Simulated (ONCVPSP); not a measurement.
**An ONCV potential for hydrogen, from input to tests**

Do these settings give a usable potential? It is generated, then checked for transferability, scattering, ghosts and hardness.

Program: ONCVPSP 4.0.1.1 (patched build). Reference atom: LDA (Perdew-Wang 92), scalar-relativistic, spherical and spin-unpolarised. All values are calculated.

### Step 1. The design

The settings as typed:

| Quantity | Value |
| --- | --- |
| element | hydrogen (H, Z = 1) |
| type | optimised norm-conserving Vanderbilt (ONCV) |
| frozen core | none |
| valence charge | 1 |
| reference configuration | 1s1 |
| partial waves | 1s: rc 0.90 bohr, ncon 4, nbas 7, qcut 6 1/bohr, 1 projector; p scattering state at 0.29 Ha: rc 0.70 bohr, ncon 3, nbas 6, qcut 12.6 1/bohr, 2 projectors, debl 0.7 Ha |
| local potential | polynomial inside 0.65 bohr (lpopt 1, dvloc0 0 Ha) |
| core correction | not asked for |

### Step 2. Generating the potential

H.dat

```
# ATOM AND REFERENCE CONFIGURATION
# atsym  z   nc   nv     iexc    psfile
  H 1.00    0    1  -001012      upf
#
#   n    l    f
    1    0    1.00
#
# PSEUDOPOTENTIAL AND OPTIMIZATION
# lmax
    1
#
#   l,   rc,      ep,       ncon, nbas, qcut
    0    0.90    0.00    4    7    6.00
    1    0.70    0.29    3    6   12.60
#
# LOCAL POTENTIAL
# lloc, lpopt,  rc(5),   dvloc0
    4    1    0.65    0.00
#
# VANDERBILT-KLEINMAN-BYLANDER PROJECTORs
# l, nproj, debl
    0    1    3.70
    1    2    0.70
#
# MODEL CORE CHARGE
# icmod, fcfact, rcfact
    0    0.00    0.00
#
# LOG DERIVATIVE ANALYSIS
# epsh1, epsh2, depsh
   -2.00    5.00    0.02
#
# OUTPUT GRID
# rlmax, drl
    6.00    0.01
#
# TEST CONFIGURATIONS
# ncnf
    1
# nvcnf
#   n    l    f
    1
    1    0    0.50
#
```

Launch:

```sh
$ oncvpsp.x < H.dat > H.out
```

The output, H.out (without the consistency checks and plot data):

```text
ONCVPSP  (Optimized Norm-Conservinng Vanderbilt PSeudopotential)
scalar-relativistic version 4.0.1.1, modified

#   n    l    f        energy (Ha)
    1    0    1.00    -2.3345876E-01

Reference configufation results
  iterations    20
  all-electron total energy (Ha)   -4.45672080D-01

Begin loop to  construct optimized pseudo wave functions
and semi-local pseudopoentials for all angular momenta

Calculating optimized projector #   1

 for l=   0

    Fraction of norm inside rc  0.233393
    Optimizing pswf for qcut=   6.00 a_B^-1,  ecut=  18.01 Ha
    Residual kinetic energy error=  1.20D-03 Ha

    Energy error per electron        Cutoff
         Ha          eV             Ha
         0.01000     0.27211        8.71
         0.00100     0.02721       19.01
         0.00010     0.00272      107.38
         0.00001     0.00027      146.15

   Wellstate for l =  1  n =  2
     eigenvalue =   0.2900
     asymptotic potential =   0.7900
     half-point radius =  4.5618

   Wellstate for l =  1  n =  3
     eigenvalue =   0.9900
     asymptotic potential =   1.4900
     half-point radius =  4.4747

Calculating optimized projector #   1

 for l=   1

    Fraction of norm inside rc  0.003542
    Optimizing pswf for qcut=  12.62 a_B^-1,  ecut=  79.62 Ha
    Residual kinetic energy error=  1.01D-08 Ha

    Energy error per electron        Cutoff
         Ha          eV             Ha
         0.01000     0.27211        1.50
         0.00100     0.02721        3.81
         0.00010     0.00272       10.32
         0.00001     0.00027       23.41

Calculating optimized projector #   2

 for l=   1

    Fraction of norm inside rc  0.008527
    Optimizing pswf for qcut=  12.62 a_B^-1,  ecut=  79.62 Ha
    Residual kinetic energy error=  2.73D-08 Ha

    Energy error per electron        Cutoff
         Ha          eV             Ha
         0.01000     0.27211        2.88
         0.00100     0.02721        6.34
         0.00010     0.00272       15.28
         0.00001     0.00027       32.02

Construct Vanderbilt / Kleinmman-Bylander projectors

B matrix Hermiticity error, ll=   1
   1   2    3.6558E-07

  Orthonormal projector coefficients -3.2520E+00 -4.6655E-01

Pseudoatom total energy   -0.445527

Diagnostic tests using Vanderbilt-Kleinman-Bylander pseudopotentials
  1 or more projectors used as specified by nproj input data

   l    rcore       rmatch      e in        delta e   norm test  slope test

   0   0.9004558   0.9277956  -0.2334588  -0.0000024   0.9999984   0.9999834

   1   0.7004018   0.7216675   0.2900000  -0.0000440   1.0000439   1.0000439
   1   0.7004018   0.7216675   0.9900000  -0.0000369   1.0000478   1.0000478

 Testing for bound ghosts
   n   l    E NL Schr. Eq   E Basis Diag.   E Cutoff

   1   0       -0.233461       -0.087462    153.84

 Testing for highly-localized positive-energy ghosts
       l    <radius>/rc     E Basis Diag.   E Cutoff

Test configuration 0

   n   l     f        eae           eps        diff
   1   0  1.0000   -0.23345876   -0.23346119   -2.43D-06

    Total energies and differences
      AE_ref= -4.45672080D-01  AE_tst= -4.45672080D-01  dif=  0.00D+00
      PS_ref= -4.45527124D-01  PS_tst= -4.45527124D-01  dif= -5.55D-17
      PSP excitation error=  5.55D-17

Test configuration 1

   n   l     f        eae           eps        diff
   1   0  0.5000   -0.45310618   -0.45297982    1.26D-04

    Total energies and differences
      AE_ref= -4.45672080D-01  AE_tst= -2.75090234D-01  dif=  1.71D-01
      PS_ref= -4.45527124D-01  PS_tst= -2.74967868D-01  dif=  1.71D-01
      PSP excitation error=  2.26D-05
```

Run time: 1.6 s. Hardware: 1 thread of Neoverse-N1, shared host.

All-electron and pseudo partial waves u(r) = r·R(r), from the program's wave files:

```
r (bohr)   1s AE   1s PS
   0.045  0.0796  0.0662
   0.090  0.1523  0.1313
   0.135  0.2184  0.1942
   0.180  0.2783  0.2542
   0.225  0.3326  0.3112
   0.270  0.3816  0.3649
   0.315  0.4257  0.4151
   0.360  0.4652  0.4614
   0.405  0.5005  0.5031
   0.450  0.5319  0.5396
   0.495  0.5596  0.5704
   0.540  0.5840  0.5955
   0.585  0.6054  0.6155
   0.630  0.6239  0.6315
   0.675  0.6397  0.6445
   0.720  0.6532  0.6556
   0.765  0.6644  0.6653
   0.810  0.6735  0.6737
   0.855  0.6808  0.6809
   0.900  0.6864  0.6864
   0.945  0.6904  0.6904
   0.990  0.6929  0.6929
   1.035  0.6941  0.6941
   1.080  0.6941  0.6941
   1.125  0.6929  0.6930
   1.170  0.6908  0.6908
```

### Step 3. Transferability, from the output's test configurations

Excitation and ionisation energies from 1s1, with the error of the potential.

| valence configuration | charge | ΔE all-electron (eV) | error AE − PS (meV) |
| --- | --- | --- | --- |
| 1s0.5 | +0.5 | 4.642 | +0.6 |

### Step 4. Does it scatter like the atom?

Taken from the files of the generation run. The phase is arctan(r·R′/R) of the radial function R, unwrapped, with energies in Ha. A pole is an energy at which the radial function vanishes at the test radius. The pseudo phase is shifted by a multiple of π to meet the all-electron one at the reference energy. Levels narrower than the energy grid can be missing from the poles. The last column is the largest difference on the grid between −0.5 and +0.5 Ha.

| channel | radius (bohr) | reference (Ha) | poles AE | poles PS | window around the reference with phases within 0.05 rad (Ha) | largest difference near zero (rad) |
| --- | --- | --- | --- | --- | --- | --- |
| s | 0.91 | -0.23 | 3.45 | 3.50 | the whole range | 0.000 |
| p | 0.71 | 0.29 | none | none | the whole range | 0.000 |

Phases (rad) along the scan:

```
E (Ha)    s AE    s PS    p AE    p PS
 -1.98   0.324   0.325   0.836   0.836
 -1.62   0.134   0.135   0.802   0.802
 -1.26  -0.086  -0.085   0.765   0.765
 -0.90  -0.320  -0.319   0.724   0.724
 -0.54  -0.545  -0.545   0.679   0.679
 -0.18  -0.745  -0.745   0.629   0.629
  0.18  -0.911  -0.911   0.575   0.575
  0.54  -1.046  -1.045   0.514   0.514
  0.90  -1.155  -1.154   0.447   0.447
  1.26  -1.244  -1.243   0.374   0.374
  1.62  -1.318  -1.317   0.294   0.294
  1.98  -1.381  -1.379   0.207   0.207
  2.34  -1.435  -1.432   0.115   0.115
  2.70  -1.484  -1.480   0.017   0.017
  3.06  -1.527  -1.523  -0.083  -0.083
  3.42  -1.568  -1.562  -0.186  -0.186
  3.78  -1.606  -1.599  -0.288  -0.288
  4.14  -1.644  -1.635  -0.387  -0.387
  4.50  -1.681  -1.670  -0.482  -0.482
  4.86  -1.719  -1.705  -0.572  -0.572
```

### Step 5. Convergence and ghost test

Read off the output, the cutoffs (Ha) at which the residual kinetic energy of the hardest occupied pseudo-wave falls to 1 and 0.1 mHa per electron: 19 Ha and 107 Ha.

The program's own ghost test: no bound ghost flagged; no localised positive-energy state flagged.

Cutoff (Ha) at which the first wave of each channel reaches a given error (Ha per electron):

```
  error      s     p
1.0e-02    8.7   1.5
3.2e-03   13.5   2.4
1.0e-03   19.0   3.8
3.2e-04   43.6   6.3
1.0e-04  107.4  10.3
3.2e-05  131.4  15.7
1.0e-05  146.2  23.4
```

### Step 6. What came out

| quantity | value |
| --- | --- |
| cutoffs for 1 and 0.1 mHa per electron, occupied waves | 19 Ha and 107 Ha |
| bound ghosts | none found |
| GHOST(+) flags | none at low energy |
| largest test error (AE − PS) | +0.6 meV, for 1s0.5 |
| largest phase difference near zero energy, channels read | 0.000 rad |

The worst unpolarised test, 1s0.5, is off by 0.6 meV on 4.6 eV; by total energies transferability rates as very good. The potential is of middling hardness: the looser tolerance needs 19 Ha. The tighter tolerance needs 107 Ha, and converged work needs a cutoff nearer that. The program's ghost test flags no bound state. Near zero energy the phases of the channels with partial waves agree within 0.001 rad. All of this concerns the isolated atom, not yet a solid.
